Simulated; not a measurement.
# NbAs2: the cost of one run

Method: plane waves, PAW.

2 further runs of the same task are left out: 2 that didn't finish.

### 1 The structure to begin with

The structure is monoclinic, space group C2/m (No. 12). Conventional cell: a = 9.374 Å, b = 3.418 Å, c = 7.838 Å, α = 90.00°, β = 119.49°, γ = 90.00°. Nb (site symmetry m) is surrounded by 8 As at 2.67 to 2.75 Å and 1 Nb at 3.04 Å. Around As (site symmetry m) lie 5 Nb at 2.71 to 2.75 Å and 1 As at 2.96 Å. Around As (site symmetry m) lie 1 As at 2.44 Å and 3 Nb at 2.67 to 2.69 Å.

Structure file:

```cif
data_structure
_symmetry_space_group_name_H-M 'P 1'
_symmetry_Int_Tables_number 1
_cell_length_a 4.9888
_cell_length_b 4.9888
_cell_length_c 7.8385
_cell_angle_alpha 117.550
_cell_angle_beta 117.550
_cell_angle_gamma 40.068
_cell_volume 109.30
loop_
_atom_site_label
_atom_site_type_symbol
_atom_site_fract_x
_atom_site_fract_y
_atom_site_fract_z
_atom_site_occupancy
Nb1 Nb 0.15751 0.15751 0.19656 1
Nb2 Nb 0.84249 0.84249 0.80344 1
As1 As 0.40532 0.40532 0.10513 1
As2 As 0.59468 0.59468 0.89487 1
As3 As 0.85946 0.85946 0.47130 1
As4 As 0.14054 0.14054 0.52870 1
```

The cell was relaxed beforehand with r2SCAN; those runs aren't shown.

### 2 PBE, anion s p, 6×6×4

input.yaml reads:

```yaml
crystal:
  lattice:
    - [4.6869267592, -1.7090681984, -0.0088212422]
    - [4.6869267592, 1.7090681984, -0.0088212422]
    - [-3.8461284748, 0.0, 6.8299962834]
  atoms:
    - { symbol: Nb, position: [0.1575064183, 0.1575064183, 0.1965646607] }
    - { symbol: Nb, position: [0.8424935817, 0.8424935817, 0.8034353393] }
    - { symbol: As, position: [0.4053160624, 0.4053160624, 0.1051326098] }
    - { symbol: As, position: [0.5946839376, 0.5946839376, 0.8948673902] }
    - { symbol: As, position: [0.8594566003, 0.8594566003, 0.471298927] }
    - { symbol: As, position: [0.1405433997, 0.1405433997, 0.528701073] }
kpoints:
  mp_grid: { grid: [6, 6, 4] }
  band_path:
    path:
      - [[0.0, 0.0, 0.0], [-0.2938757726164, 0.2938757726164, 3.457048725151e-18]]
      - [[-0.7061242273836, -0.2938757726164, 1.331828323702e-16], [-0.5, -0.5, 1.331828323702e-16], [0.0, 0.0, 0.0], [-0.5, -0.5, 0.5], [-0.731955965992, -0.268044034008, 0.5]]
      - [[-0.268044034008, 0.268044034008, 0.5], [-1.83411369966e-19, -5.628363055477e-20, 0.5], [0.0, 0.0, 0.0]]
      - [[-0.5, 5.543679927352e-18, 0.5], [0.0, 0.0, 0.0], [-0.5, 1.007751095934e-17, 6.659141618511e-17]]
    npoints: 10
hamiltonian:
  xc: pbe
scf:
  occupations: { method: fermi_dirac, width: 0.02 }
  n_extra_bands: 6
output:
  forces: false
  stress: false
  eigenvalues: true
  wannier:
    kmesh: [6, 6, 4]
    projections: [{ species: As, l: s, shell: 4 }, { species: As, l: p, shell: 4 }]
    minimise: true
    write_hr: true
    conv_tol: 1.0e-08
    max_iter: 3000
  write_density: true
  write_potential: true
  elf: true
  volumetric_format: npy
```

On the command line:

```sh
dft run input.yaml --threads 4 --pin off --max-ram 5529MiB --backend cpu --events-out ev --progress --plain --runs-dir out
```

**Question.** How long does this run take on 4 threads of Arm Neoverse V2, shared host, and how much memory does it need?

About 17 s, with a peak of 0.8 GiB.
